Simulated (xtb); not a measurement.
# doublet CH10AsB2N+ at 3 levels

We compute a comparison of 3 runs (GFN2-xTB, GFN0-xTB, GFN1-xTB) of doublet CH10AsB2N+. 

Program for the calculation: xtb 6.7.1.

18 further runs of the same task are left out: 18 set aside as unsound or not needed.

## 1. Starting point

The species is CH10AsB2N+ (15 atoms), meant as a doublet with charge +1. SMILES of the parent species: `C[B@@H-]1[NH2+][BH2-][As@@H2+]1`. The shape comes from GFN2-xTB, which is rough for such elements, and wasn't checked as a minimum. That shape belongs to the parent species and isn't relaxed for this state.

Bond lengths: C1–B2 1.602 Å, B2–N3 1.525 Å, N3–B4 1.562 Å, B4–As5 2.203 Å, C1–H6 1.090 Å, C1–H7 1.091 Å, C1–H8 1.092 Å, B2–H9 1.180 Å, N3–H10 1.012 Å, N3–H11 1.011 Å, B4–H12 1.186 Å, B4–H13 1.189 Å, As5–H14 1.508 Å, As5–H15 1.510 Å. Some angles: C1–B2–N3 113.1°, B2–N3–B4 83.5°, N3–B4–As5 117.8°, C1–B2–H9 119.3°, N3–B2–H9 112.5°, B2–C1–H6 112.8°, B2–C1–H7 112.8°, B2–C1–H8 110.2°, B2–N3–H10 115.0°, B2–N3–H11 117.3°.

## 2. Energy and forces at GFN2-xTB (run 1)

Contents of detailed.inp:

```
$chrg 1
$spin 1
$end
```

Contents of input.xyz:

```xyz
15

C     -0.845730    -0.653890     1.309200
B     -0.017090    -0.687060    -0.061310
N      1.430750    -0.236200     0.104510
B      1.024260     0.851680    -0.940070
As    -1.114980     1.061850    -1.423210
H     -1.915670    -0.795140     1.159100
H     -0.717530     0.280400     1.858770
H     -0.514730    -1.457660     1.970200
H     -0.120660    -1.620400    -0.776540
H      1.663360     0.127270     1.019890
H      2.152090    -0.872880    -0.204600
H      1.513190     0.628450    -1.997840
H      1.198910     1.950490    -0.520300
H     -1.704460     1.560480    -0.127380
H     -2.031700    -0.137390    -1.370410
```

The run is started by

```bash
$ xtb input.xyz --gfn 2 --json --grad -I detailed.inp -P 1 | tee run.log
```

The program printed:

```text
* xtb version 6.7.1
[...]
          :  # basis functions                  36          :
[...]
          :  # electrons                        29          :
[...]
          :  Hamiltonian                  GFN2-xTB          :
[...]
          :  net charge                          1          :
          :  unpaired electrons                  1          :
[...]
   *** convergence criteria satisfied after 14 iterations ***
[...]
         ::                     SUMMARY                     ::
         :::::::::::::::::::::::::::::::::::::::::::::::::::::
         :: total energy             -14.549988897762 Eh    ::
         :: gradient norm              0.061326218680 Eh/a0 ::
         :: HOMO-LUMO gap              5.167974021275 eV    ::
         ::.................................................::
         :: SCC energy               -14.703849991585 Eh    ::
         :: -> isotropic ES            0.122007015571 Eh    ::
         :: -> anisotropic ES         -0.004206952542 Eh    ::
         :: -> anisotropic XC          0.004805592570 Eh    ::
         :: -> dispersion             -0.008730581284 Eh    ::
         :: repulsion energy           0.153861093823 Eh    ::
         :: add. restraining           0.000000000000 Eh    ::
         :: total charge               1.000000000001 e     ::
         :::::::::::::::::::::::::::::::::::::::::::::::::::::
[...]
        15        1.0000           -0.5618739             -15.2894 (HOMO)
        16                         -0.3719543             -10.1214 (LUMO)
[...]
     #   Z          covCN         q      C6AA      α(0)
     1   6 C        3.671    -0.211    24.961     7.162
     2   5 B        3.766     0.229    18.898     7.014
     3   7 N        3.385    -0.217    25.718     7.532
     4   5 B        4.074     0.192    19.502     7.116
     5  33 As       3.451     0.239   207.393    26.390
     6   1 H        0.925     0.079     1.986     2.204
     7   1 H        0.924     0.074     2.046     2.237
     8   1 H        0.924     0.114     1.661     2.015
     9   1 H        0.935    -0.026     3.549     2.946
    10   1 H        0.860     0.229     0.972     1.544
    11   1 H        0.860     0.232     0.955     1.531
    12   1 H        0.933    -0.035     3.735     3.022
    13   1 H        0.932    -0.027     3.575     2.956
    14   1 H        0.971     0.056     2.244     2.341
[...]
molecular dipole:
                 x           y           z       tot (Debye)
 q only:        0.162       0.208      -0.371
   full:        0.119       0.217      -0.212       0.828
molecular quadrupole (traceless):
[...]
          | TOTAL ENERGY              -14.549988897762 Eh   |
          | GRADIENT NORM               0.061326218680 Eh/α |
          | HOMO-LUMO GAP               5.167974021275 eV   |
           -------------------------------------------------
[...]
```

Standard error:

```text
normal termination of xtb
```

It took 0.038 s on 1 thread of Intel Xeon Platinum 8488C (Sapphire Rapids), shared host.

## 3. Energy and forces at GFN0-xTB (run 2)

Contents of .CHRG:

```
1
```

Contents of .UHF:

```
1
```

Contents of coord:

```
$coord
     -1.598198075380     -1.235673015632      2.474029442360  c
     -0.032295419470     -1.298355231185     -0.115859108701  b
      2.703725652808     -0.446353310637      0.197495277285  n
      1.935570880409      1.609441945821     -1.776474837977  b
     -2.107006834435      2.006605685434     -2.689477117829  as
     -3.620091645162     -1.502596830735      2.190381551054  h
     -1.355935186203      0.529879205345      3.512566228671  h
     -0.972698728129     -2.754578182822      3.723138410738  h
     -0.228014354197     -3.062112212344     -1.467447924817  h
      3.143294846658      0.240505443881      1.927312777245  h
      4.066860695546     -1.649504139663     -0.386637965098  h
      2.859514674522      1.187598383021     -3.775370440822  h
      2.265611548075      3.685891908821     -0.983224502643  h
     -3.220962590380      2.948879822956     -0.240713313755  h
     -3.839356567402     -0.259629472262     -2.589699578448  h
$end
```

The run is started by

```bash
$ xtb --json --grad --gfn 0 --parallel 1 -- coord | tee out.txt
```

The program printed:

```text
* xtb version 6.7.1
[...]
          :  # basis functions                  46          :
[...]
          :  # electrons                        29          :
[...]
 Zeroth order Hamiltonian       ...        0 min,  0.000 sec (  8.301%)
[...]
         ::                     SUMMARY                     ::
         :::::::::::::::::::::::::::::::::::::::::::::::::::::
         :: total energy             -14.040051895464 Eh    ::
         :: gradient norm              0.086242139847 Eh/a0 ::
         :: HOMO-LUMO gap              4.523877564032 eV    ::
         ::.................................................::
         :: H0 energy                -15.476402456737 Eh    ::
         :: repulsion energy           0.180993097896 Eh    ::
         :: electrostat energy         1.294129987057 Eh    ::
         :: -> Gsolv                   0.000000000000 Eh    ::
         ::    -> Gsasa                0.000000000000 Eh    ::
         ::    -> Gshift               0.000000000000 Eh    ::
         :: dispersion energy         -0.003902048925 Eh    ::
         :: short-range corr.         -0.034870474754 Eh    ::
         :: add. restraining           0.000000000000 Eh    ::
         :: total charge               1.000000000000 e     ::
         :::::::::::::::::::::::::::::::::::::::::::::::::::::
[...]
        15        1.0000           -0.3949512             -10.7472 (HOMO)
        16                         -0.2287018              -6.2233 (LUMO)
[...]
     #   Z          covCN         q      C6AA      α(0)
     1   6 c        3.671    -0.287    29.790     7.912
     2   5 b        3.766    -0.045    34.867     9.426
     3   7 n        3.385    -0.716    38.159     9.250
     4   5 b        4.074    -0.145    37.700     9.793
     5  33 as       3.451     0.008   236.334    27.931
     6   1 h        0.925     0.177     1.223     1.729
     7   1 h        0.924     0.185     1.178     1.698
     8   1 h        0.924     0.208     1.059     1.610
     9   1 h        0.935     0.199     1.104     1.643
    10   1 h        0.860     0.351     0.579     1.192
    11   1 h        0.860     0.359     0.561     1.173
    12   1 h        0.933     0.223     0.990     1.556
    13   1 h        0.932     0.214     1.031     1.588
    14   1 h        0.971     0.134     1.500     1.914
[...]
     #   Z sym  total        # sym  WBO       # sym  WBO       # sym  WBO
 ---------------------------------------------------------------------------
     1   6 c    3.874 --     6 h    0.977     7 h    0.977     8 h    0.967
                             2 b    0.926
     2   5 b    2.878 --     1 c    0.926     9 h    0.861     3 n    0.780
                             5 as   0.207
     3   7 n    3.411 --    10 h    0.956    11 h    0.952     2 b    0.780
                             4 b    0.705
     4   5 b    2.871 --    12 h    0.831    13 h    0.815     3 n    0.705
                             5 as   0.394
     5  33 as   2.672 --    14 h    0.966    15 h    0.952     4 b    0.394
                             2 b    0.207
     6   1 h    0.985 --     1 c    0.977
     7   1 h    0.983 --     1 c    0.977
     8   1 h    0.987 --     1 c    0.967
[...]
          | TOTAL ENERGY              -14.040051895464 Eh   |
          | GRADIENT NORM               0.086242139847 Eh/α |
          | HOMO-LUMO GAP               4.523877564032 eV   |
           -------------------------------------------------
[...]
```

Standard error:

```text
normal termination of xtb
```

It took 0.038 s on 1 thread of Intel Xeon Platinum 8488C (Sapphire Rapids), shared host.

## 4. Energy and gradient at GFN1-xTB (run 3)

Contents of xtb.inp:

```
$chrg 1
$spin 1
$end
```

Contents of coord:

```
$coord angs
    -0.8457300    -0.6538900     1.3092000  C
    -0.0170900    -0.6870600    -0.0613100  B
     1.4307500    -0.2362000     0.1045100  N
     1.0242600     0.8516800    -0.9400700  B
    -1.1149800     1.0618500    -1.4232100  As
    -1.9156700    -0.7951400     1.1591000  H
    -0.7175300     0.2804000     1.8587700  H
    -0.5147300    -1.4576600     1.9702000  H
    -0.1206600    -1.6204000    -0.7765400  H
     1.6633600     0.1272700     1.0198900  H
     2.1520900    -0.8728800    -0.2046000  H
     1.5131900     0.6284500    -1.9978400  H
     1.1989100     1.9504900    -0.5203000  H
    -1.7044600     1.5604800    -0.1273800  H
    -2.0317000    -0.1373900    -1.3704100  H
$end
```

The run is started by

```bash
$ xtb coord --grad --gfn 1 -I xtb.inp --json > out.txt 2> xtb.err
```

The program printed:

```text
* xtb version 6.7.1
[...]
          :  # basis functions                  46          :
[...]
          :  # electrons                        29          :
[...]
          :  Hamiltonian                  GFN1-xTB          :
[...]
          :  net charge                          1          :
          :  unpaired electrons                  1          :
[...]
   *** convergence criteria satisfied after 14 iterations ***
[...]
         ::                     SUMMARY                     ::
         :::::::::::::::::::::::::::::::::::::::::::::::::::::
         :: total energy             -15.390362356509 Eh    ::
         :: gradient norm              0.068430645872 Eh/a0 ::
         :: HOMO-LUMO gap              5.126900640295 eV    ::
         ::.................................................::
         :: SCC energy               -15.550889177272 Eh    ::
         :: -> electrostatic           0.113739770259 Eh    ::
         :: repulsion energy           0.166662325778 Eh    ::
         :: dispersion energy         -0.006135505015 Eh    ::
         :: halogen bond corr.         0.000000000000 Eh    ::
         :: add. restraining           0.000000000000 Eh    ::
         :: total charge               1.000000000284 e     ::
         :::::::::::::::::::::::::::::::::::::::::::::::::::::
[...]
        15        1.0000           -0.6162430             -16.7688 (HOMO)
        16                         -0.4278329             -11.6419 (LUMO)
[...]
     #   Z sym  total        # sym  WBO       # sym  WBO       # sym  WBO
 ---------------------------------------------------------------------------
     1   6 C    3.985 --     2 B    1.036     6 H    0.972     7 H    0.968
                             8 H    0.913
     2   5 B    3.296 --     1 C    1.036     9 H    0.908     3 N    0.855
                             5 As   0.281     4 B    0.140
     3   7 N    3.461 --    10 H    0.908    11 H    0.895     2 B    0.855
                             4 B    0.771
     4   5 B    3.374 --    12 H    0.922    13 H    0.885     3 N    0.771
                             5 As   0.562     2 B    0.140
     5  33 As   2.994 --    14 H    0.953    15 H    0.922     4 B    0.562
                             2 B    0.281
     6   1 H    0.997 --     1 C    0.972
     7   1 H    0.996 --     1 C    0.968
     8   1 H    0.989 --     1 C    0.913
[...]
          | TOTAL ENERGY              -15.390362356509 Eh   |
          | GRADIENT NORM               0.068430645872 Eh/α |
          | HOMO-LUMO GAP               5.126900640295 eV   |
           -------------------------------------------------
[...]
```

Standard error:

```text
normal termination of xtb
```

Run time: 0.047 s. Hardware: 1 thread of Intel Xeon Platinum 8488C (Sapphire Rapids), shared host.

## 5. The series

| run | level | energy (Eh) | HOMO energy (eV) | LUMO energy (eV) | dispersion energy (kJ/mol) | wall time |
| --- | --- | --- | --- | --- | --- | --- |
| 1 | GFN2-xTB | -14.549989 | -15.29 | -10.12 | -22.92 | 0.038 s |
| 2 | GFN0-xTB | -14.040052 | -10.75 | -6.22 | -10.24 | 0.038 s |
| 3 | GFN1-xTB | -15.390362 | -16.77 | -11.64 | -16.11 | 0.047 s |

## 6. Results

```
                          quantity          value
               run 3: total energy   -15.39036 Eh
run 3: HOMO energy (partly filled)      -16.77 eV
                run 3: LUMO energy      -11.64 eV
          run 3: dispersion energy  -16.11 kJ/mol
   run 3: largest force on an atom     2.147 eV/Å
```

**Reading.** Force-field and semi-empirical energies have zeros of their own, so their totals don't compare. All runs together took 0.12 s, the longest 0.047 s.
